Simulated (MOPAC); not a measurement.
Settings test, MOPAC on MgSnP$_{2}$

Simulated with MOPAC 23.2.5. This is a test of settings. The cell was built from a prototype and was relaxed with r2SCAN in plane waves (unnamed code). It may be hypothetical. All runs are without spin polarisation.

Space group P3m1 (No. 156), trigonal; conventional cell a = 4.135 Å, c = 6.794 Å, 25.15 Å³ an atom. Around Mg lie 4 P at 2.47–2.66 Å; around Sn lie 4 P at 2.43–2.62 Å; around P lie 3 Sn at 2.62 Å and 1 Mg at 2.66 Å; around P lie 1 Sn at 2.43 Å and 3 Mg at 2.47 Å.

The base run uses PM7 on a cluster of 72 atoms.

```
PM7 1SCF GRADIENTS AUX(PRECISION=6) THREADS=1
crystal as a cluster of 3x3x2 conventional cells

Mg -0.000000 1 2.387331 1 13.422176 1
Sn 2.067489 1 1.193666 1 3.569017 1
P -0.000000 1 2.387331 1 2.490017 1
P 2.067489 1 1.193666 1 5.998146 1
Mg -0.000000 1 2.387331 1 6.627681 1
Sn 2.067489 1 1.193666 1 10.363512 1
P -0.000000 1 2.387331 1 9.284511 1
P 2.067489 1 1.193666 1 12.792641 1
Mg -2.067489 1 5.968328 1 13.422176 1
Sn -0.000000 1 4.774662 1 3.569017 1
P -2.067489 1 5.968328 1 2.490017 1
P -0.000000 1 4.774662 1 5.998146 1
Mg -2.067489 1 5.968328 1 6.627681 1
Sn -0.000000 1 4.774662 1 10.363512 1
P -2.067489 1 5.968328 1 9.284511 1
P -0.000000 1 4.774662 1 12.792641 1
Mg -4.134979 1 9.549324 1 13.422176 1
Sn -2.067489 1 8.355659 1 3.569017 1
P -4.134979 1 9.549324 1 2.490017 1
P -2.067489 1 8.355659 1 5.998146 1
Mg -4.134979 1 9.549324 1 6.627681 1
Sn -2.067489 1 8.355659 1 10.363512 1
[... 36 lines left out ...]
P 6.202468 1 5.968328 1 2.490017 1
P 8.269958 1 4.774662 1 5.998146 1
Mg 6.202468 1 5.968328 1 6.627681 1
Sn 8.269958 1 4.774662 1 10.363512 1
P 6.202468 1 5.968328 1 9.284511 1
P 8.269958 1 4.774662 1 12.792641 1
Mg 4.134979 1 9.549324 1 13.422176 1
Sn 6.202468 1 8.355659 1 3.569017 1
P 4.134979 1 9.549324 1 2.490017 1
P 6.202468 1 8.355659 1 5.998146 1
Mg 4.134979 1 9.549324 1 6.627681 1
Sn 6.202468 1 8.355659 1 10.363512 1
P 4.134979 1 9.549324 1 9.284511 1
P 6.202468 1 8.355659 1 12.792641 1
Tv 12.404936 1 0.000000 1 0.000000 1
Tv -6.202468 1 10.742990 1 0.000000 1
Tv 0.000000 1 0.000000 1 13.588990 1
```

Command: `mopac run.mop`. It took 11 s on 1 thread of Arm Neoverse N1, with other jobs on the host, peak memory 0.061 GiB.

It converged with a gap of 6.05 eV. MOPAC's gap is a Hartree-Fock orbital gap, usually far wider than a measured one, and its energy is the heat of formation.

Each further run moved one setting: method (Hamiltonian); cluster (size of the cluster in conventional cells). Changes are from the base run, which isn't itself converged in every setting; energies of another Hamiltonian, functional, basis or charge aren't compared.

```
                          setting  how it ended  gap change (eV)  energy change (meV/atom)  time (s)
                 method = PM6-ORG       refused                –                         –      0.09
                     method = PM3     converged            -2.62                         –        30
                     method = AM1     converged            -1.65                         –        18
                   method = MNDOD       refused                –                         –      0.08
   method = PM8 (poor on purpose)       refused                –                         –      0.08
cluster = 1x1x1 (poor on purpose)       refused                –                         –      0.07
```

With method = PM6-ORG nothing was computed: the Hamiltonian has no parameters for an element here. With method = MNDOD nothing was computed: the Hamiltonian has no parameters for an element here. With method = PM8 nothing was computed: the Hamiltonian has no parameters for an element here. With cluster = 1x1x1 nothing was computed: the program stopped at its input check.

The end of the log, shortened, for method = PM6-ORG:

```
    T2 =    -6.2024680     10.7429900      0.0000000
    T3 =     0.0000000      0.0000000     13.5889900
          CARTESIAN COORDINATES
    NO.       ATOM           X           Y           Z
          DATA ARE NOT AVAILABLE FOR ELEMENT NO. 50
          Parameters for some elements are missing
           Empirical Formula: Mg18 Sn18 P36  =    72 atoms
 *     Error and normal termination messages reported in this calculation     *
 * Parameters for some elements are missing                                   *
 * JOB ENDED NORMALLY                                                         *
 TOTAL JOB TIME:             0.01 SECONDS
 == MOPAC DONE ==
```

No spin-orbit coupling is included; it can move band edges with weight on the heavy atoms by tenths of an eV.
